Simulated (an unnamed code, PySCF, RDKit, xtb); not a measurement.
**Al2H2Br2Cl2: ranking a sample of isomers**

Which of a sample of isomers of Al2H2Br2Cl2 is the most stable in the gas at 298.15 K, and what are its properties? The sample is small against all isomers, and the most stable one of this formula need not be in it. One structure proposed beforehand is put among the starts (marked given), to see whether the search confirms or beats it.

The funnel: GFN2-xTB relaxations, single points with a density functional, relaxations at PBE0-D4/def2-SVP, harmonic vibrations (at GFN2-xTB), and a last energy at a higher level. All values are calculated.

5 further runs of the same task are left out: 1 for a known fault of the program, 4 set aside as unsound or not needed.

## (1) Candidates

Isomers were drawn by moving bonds and hydrogen atoms under normal valences; this is a sample, not all of them. O–O, O–halogen and N–halogen bonds and N–N–N chains are not drawn. That gives 12 candidates. 15 further drawn patterns joined in a later round (c136, c049, c357, c327, c429, c542, c880, c387 and others).

```tsv
label	SMILES	spin
c030	[Cl][AlH-]1[Br+][AlH-]([Cl])[Br+]1	singlet
c035	[Cl][Al-]1([Cl])[Br+][Al@@H-]1[BrH+]	singlet
c076	[Cl][AlH-]([Cl])[Al-](=[Br+])[BrH+]	singlet
c371	[Cl][Al@H-]1[Br+][Al@@H-]([Cl])[Br+]1	singlet
c438	[Cl][Al@H-]1[Br+][Al@H-]([Cl])[Br+]1	singlet
c527	[Cl][Al-]1([Cl])[Br+][AlH2-][Br+]1	singlet
c665	[Cl][AlH-]([Cl])[Br+][AlH-]=[Br+]	singlet
c680	[Cl][AlH2-][Al-](=[Br+])[Br+]Cl	singlet
c777	[Cl][Al-](=[Br+])[Al@H-]([Cl])[BrH+]	singlet
c864	[Cl][AlH2-][Br+][Al-]([Cl])=[Br+]	singlet
c926	Cl[Br+][Al@@H-]1[Br+][Al@H-]1[Cl]	singlet
c973	Cl[Br+][Al@@H-]1[Br+][Al@@H-]1[Cl]	singlet
```

Candidates are built by distance geometry, with a force field where one applies, in up to four conformers (letters a to d).

## (2) First filter: tight binding

All 55 starts are relaxed the same way. One of them, c136b (drawn by moving bonds of c777b, generation 1, embedded by distance geometry), in full:

Input file start.xyz:

```xyz
8
c136b
Al     0.825584    -1.159335    -0.876611
Al     1.020931     1.196956    -0.252142
Br     2.338120    -0.394388     0.787960
Br    -0.904436     2.045229     0.794296
Cl     1.564694    -1.750554    -2.843281
Cl     2.120194     2.565273    -1.529513
H     -0.386885    -2.080546    -0.246826
H     -1.189026     1.370474     2.079188
```

Launch:

```console
$ xtb start.xyz --gfn 2 --opt
```

The log of the run, shortened:

```text
* xtb version 6.7.1
[...]
          :  # basis functions                  62          :
[...]
          :  # electrons                        36          :
[...]
          :  Hamiltonian                  GFN2-xTB          :
[...]
          :  net charge                          0          :
          :  unpaired electrons                  0          :
[...]
   *** convergence criteria satisfied after 20 iterations ***
[...]
   *** GEOMETRY OPTIMIZATION CONVERGED AFTER 32 ITERATIONS ***
[...]
   *** convergence criteria satisfied after 3 iterations ***
[...]
         ::                     SUMMARY                     ::
         :::::::::::::::::::::::::::::::::::::::::::::::::::::
         :: total energy             -20.647466145255 Eh    ::
         :: gradient norm              0.000760549601 Eh/a0 ::
         :: HOMO-LUMO gap              3.320953465532 eV    ::
         ::.................................................::
         :: SCC energy               -20.700269347111 Eh    ::
         :: -> isotropic ES            0.060619459445 Eh    ::
         :: -> anisotropic ES         -0.003176223899 Eh    ::
         :: -> anisotropic XC         -0.025087648627 Eh    ::
         :: -> dispersion             -0.009433046642 Eh    ::
         :: repulsion energy           0.052803201856 Eh    ::
         :: add. restraining           0.000000000000 Eh    ::
         :: total charge              -0.000000000000 e     ::
         :::::::::::::::::::::::::::::::::::::::::::::::::::::
[...]
        18        2.0000           -0.3955928             -10.7646 (HOMO)
        19                         -0.2735500              -7.4437 (LUMO)
[...]
          | TOTAL ENERGY              -20.647466145255 Eh   |
          | GRADIENT NORM               0.000760549601 Eh/α |
          | HOMO-LUMO GAP               3.320953465532 eV   |
           -------------------------------------------------
[...]
```

## (3) The minima found

55 of the 55 relaxations converged; the search merged 20 into others by its test of bonds and energy. 35 distinct structures remain, the lowest 22 here:

```tsv
label	start	SMILES after	spin	energy (kcal/mol)	note
c973b	drawn	[Cl][AlH]1[Cl][AlH]([Br])[Br]1 ‡	singlet	0.0	bonds changed
c926c	drawn	[Cl][AlH]1[Cl][AlH]([Br])[Br]1 ‡	singlet	1.1	bonds changed
c030a	given	[Cl][AlH]1[Br][AlH]([Cl])[Br]1 ‡	singlet	3.2	
c973a	drawn	[Cl][Al]1([Br])[H][AlH]([Br])[Cl]1 ‡	singlet	5.2	H-bridged
c387b	drawn	[Cl][AlH]1[H][Al]([Br])([Br])[Cl]1 ‡	singlet	5.4	H-bridged
c926d	drawn	[Cl][AlH]1[Br][AlH]([Cl])[Br]1 ‡	singlet	5.7	bonds changed
c327b	drawn	[Cl][Al]1([Br])[H][AlH]([Br])[Cl]1 ‡	singlet	5.9	H-bridged
c926a	drawn	[Cl][AlH]1[H][Al]([Cl])([Br])[Br]1 ‡	singlet	8.1	H-bridged
c357b	drawn	[Cl][AlH]1[H][Al]([Cl])([Br])[Br]1 ‡	singlet	8.3	H-bridged
c357a	drawn	[Cl][Al]1([Br])[Cl][AlH2][Br]1 ‡	singlet	8.4	bonds changed
c441b	drawn	[Cl][Al]1([Cl])[H][AlH]([Br])[Br]1 ‡	singlet	10.9	H-bridged
c680a	drawn	[Cl][Al]1([Cl])[H][Al]([Br])([Br])[H]1 ‡	singlet	14.6	H-bridged
c527a	drawn	[Cl][Al]1([Cl])[Br][AlH2][Br]1 ‡	singlet	15.6	
c864b	drawn	[Cl][AlH2][Br][Al]([Cl])[Br] ‡	singlet	30.0	
c136b	drawn	[BrH].[Cl][Al][AlH]([Cl])[Br] ‡	singlet	74.0	loosely bound
c136a	drawn	[BrH].[Cl][Al][AlH]([Cl])[Br] ‡	singlet	74.2	loosely bound
c777b	drawn	[Cl][Al]([Br])[AlH]([Cl])[BrH] ‡	singlet	76.5	
c049a	drawn	[Cl][Al]([Br])[AlH]([Cl])[BrH] ‡	singlet	77.7	bonds changed
c777a	drawn	[Cl][Al]([Br])[AlH]([Cl])[BrH] ‡	singlet	78.1	
c035a	drawn	[Cl][Al]([Cl])[AlH]([Br])[BrH] ‡	singlet	78.7	bonds changed
c500b	drawn	[Cl][Al]([Cl])[AlH]([Br])[BrH] ‡	singlet	80.7	bonds changed
c076c	drawn	[BrH].[Cl][AlH]1[Cl][Al]1[Br] ‡	singlet	82.1	fell apart
```

‡ marks the bonded skeleton alone, with all bonds drawn single: no Lewis structure was assigned that passes a check against the bond lengths.

## (4) Second filter: single points

A choice of the minima (the low ones first, few conformers of a pattern, up to a cap) and the lowest that fell apart get a single point at r2SCAN-D4/def2-SVP on the tight-binding geometry, and one at HF/STO-3G for comparison. Some singlets are also tried as triplets at the same geometry (label ending in t). Within 30 kcal/mol but not screened, among others: c441b, c680a, c527a, c864b. The first, c030a:

Input file input.yaml:

```yaml
crystal:
  periodic: [false, false, false]
  atoms:
    - {symbol: Al, position_ang: [1.408940, -0.038820, -0.424590]}
    - {symbol: Al, position_ang: [-1.373530, 0.040270, 0.528090]}
    - {symbol: Br, position_ang: [-0.263730, -1.825970, -0.617970]}
    - {symbol: Br, position_ang: [-0.173840, 1.822960, -0.658750]}
    - {symbol: Cl, position_ang: [2.734820, -0.089180, -1.936880]}
    - {symbol: Cl, position_ang: [-3.347920, 0.084020, 0.145110]}
    - {symbol: H, position_ang: [1.718500, -0.031050, 1.067820]}
    - {symbol: H, position_ang: [-0.703230, 0.037780, 1.897150]}
basis:
  gaussian:
    orbitals: def2-SVP
hamiltonian:
  xc: r2scan
  dispersion: d4
scf:
  lower_state_search: "off"
output:
  orbitals: {seedname: orbitals}
```

Launch:

```console
$ dft run input.yaml --threads 2 --pin off --max-ram 6090MiB --events-out events.jsonl --progress --plain --runs-dir runs
```

The log of the run, shortened:

```text
Warning: RAYON_NUM_THREADS=2 ignored (pool sized by the plan → 2); use --threads N
Functional definition: r2SCAN
  name "r2SCAN"
[...]
1582 factors; their error is unknown
[...]
mean field -178340.05878134 eV, -6553.8762769806 hartree, gradient 6.4e-6 eV, S^2 0.000000; 0 other end points of the search recorded, 0 dependent functions left out
reference -178340.05879303 eV, -6553.8762774103 hartree; 66, 66 occupied and 80, 80 virtual orbitals, 1582 factors
Total energy: -178340.14659277 eV, -6553.8795039913 hartree
Checks for a lower state left out: stability, starts, cluster_reference, orbital_swaps, neighbouring_geometries, increment
```

Run time: 5.1 s. Hardware: 2 threads of Arm Neoverse V2, shared host; peak memory 0.22 GiB.

Relative energies in kcal/mol, each column from its lowest structure that stays in one piece:

```tsv
label	SMILES	spin	GFN2-xTB	HF/STO-3G	r2SCAN-D4/def2-SVP
c926c	[Cl][AlH]1[Cl][AlH]([Br])[Br]1 ‡	singlet	1.1	0.0	0.0
c357b	[Cl][AlH]1[H][Al]([Cl])([Br])[Br]1 ‡	singlet	8.3	25.4	0.4
c926a	[Cl][AlH]1[H][Al]([Cl])([Br])[Br]1 ‡	singlet	8.1	25.8	0.4
c357a	[Cl][Al]1([Br])[Cl][AlH2][Br]1 ‡	singlet	8.4	4.3	0.9
c327b	[Cl][Al]1([Br])[H][AlH]([Br])[Cl]1 ‡	singlet	5.9	28.0	1.7
c973b	[Cl][AlH]1[Cl][AlH]([Br])[Br]1 ‡	singlet	0.0	6.7	2.1
c973a	[Cl][Al]1([Br])[H][AlH]([Br])[Cl]1 ‡	singlet	5.2	29.6	2.2
c926d	[Cl][AlH]1[Br][AlH]([Cl])[Br]1 ‡	singlet	5.7	7.6	2.5
c387b	[Cl][AlH]1[H][Al]([Br])([Br])[Cl]1 ‡	singlet	5.4	28.8	2.7
c030a	[Cl][AlH]1[Br][AlH]([Cl])[Br]1 ‡	singlet	3.2	7.5	2.9
c076c	[BrH].[Cl][AlH]1[Cl][Al]1[Br] ‡	singlet	82.1	113.0	66.4
c357bt	[Cl][AlH]1[H][Al]([Cl])([Br])[Br]1 ‡	triplet	–	–	137.7
c926ct	[Cl][AlH]1[Cl][AlH]([Br])[Br]1 ‡	triplet	–	–	146.4
```

‡ marks the bonded skeleton alone, with all bonds drawn single: no Lewis structure was assigned that passes a check against the bond lengths.

## (5) Starts that the search flagged

The search flagged some starts as rearranged, broken or without a Lewis structure after GFN2-xTB; these are relaxed at r2SCAN-D4/def2-SVP instead (label ending in r). The first, c035ar:

Input file input.yaml:

```yaml
basis:
  gaussian:
    orbitals: def2-SVP
crystal:
  periodic: [false, false, false]
  atoms:
    - {symbol: Al, position_ang: [-0.992752, 1.101813, -0.960863]}
    - {symbol: Al, position_ang: [-1.105699, -1.009469, 0.316955]}
    - {symbol: Br, position_ang: [-2.229502, 0.991018, 1.029160]}
    - {symbol: Br, position_ang: [0.929118, -1.579387, 1.387214]}
    - {symbol: Cl, position_ang: [-2.091274, 1.392090, -2.841467]}
    - {symbol: Cl, position_ang: [0.897821, 2.222111, -0.808210]}
    - {symbol: H, position_ang: [-2.164136, -2.118457, -0.079822]}
    - {symbol: H, position_ang: [1.915681, -0.412373, 1.289287]}
total_charge: 0
hamiltonian:
  xc: {name: r2SCAN}
  dispersion: d4
output: {orbitals: {seedname: orbitals}}
scf:
  lower_state_search: "off"
relax:
  f_tol: 0.01
```

Launch:

```console
$ dft run input.yaml --threads 2 --pin off --max-ram 6090MiB --events-out events.jsonl --progress --plain --runs-dir runs
```

The log of the run, shortened:

```text
Warning: RAYON_NUM_THREADS=2 ignored (pool sized by the plan → 2); use --threads N
[...]
Functional definition: r2SCAN
  name "r2SCAN"
[...]
1582 factors; their error is unknown
[...]
mean field -178336.44482900 eV, -6553.7434666817 hartree, gradient 2.7e-6 eV, S^2 0.000000; 0 other end points of the search recorded, 0 dependent functions left out
[...]
reference -178336.44484062 eV, -6553.7434671088 hartree; 66, 66 occupied and 80, 80 virtual orbitals, 1582 factors
[...]
Atom 4 at    -1.614453     2.130616    -2.635187 Å, force    -0.001023     0.000094    -0.000733 eV/Å
Atom 5 at     1.088155     1.573481    -0.374939 Å, force     0.001143    -0.002343     0.000330 eV/Å
Atom 6 at    -1.992274    -2.602985     0.505403 Å, force     0.000722     0.001362    -0.000566 eV/Å
Atom 7 at     1.189018     0.372576     0.453761 Å, force    -0.000593     0.000172    -0.000079 eV/Å
Dipole moment:     0.259973    -0.156643    -0.015784 e Å
Checks for a lower state left out: stability, starts, cluster_reference, orbital_swaps, neighbouring_geometries, increment
```

Wall time 2.1 min (2 threads of Arm Neoverse V2, shared host); peak memory 0.22 GiB.

Energies at r2SCAN-D4/def2-SVP after that relaxation, from the lowest structure of the screen (which was not relaxed at this level):

```tsv
label	SMILES	spin	energy (kcal/mol)
c035ar	[Cl][Al]12[Cl][H][Br][AlH]1[Br]2 ‡	singlet	46.0
c076ar	[Cl][AlH]1[Cl][Al]1([Br])[BrH] ‡	singlet	53.8
```

‡ marks the bonded skeleton alone, with all bonds drawn single: no Lewis structure was assigned that passes a check against the bond lengths.

[end of part 1 of 3]
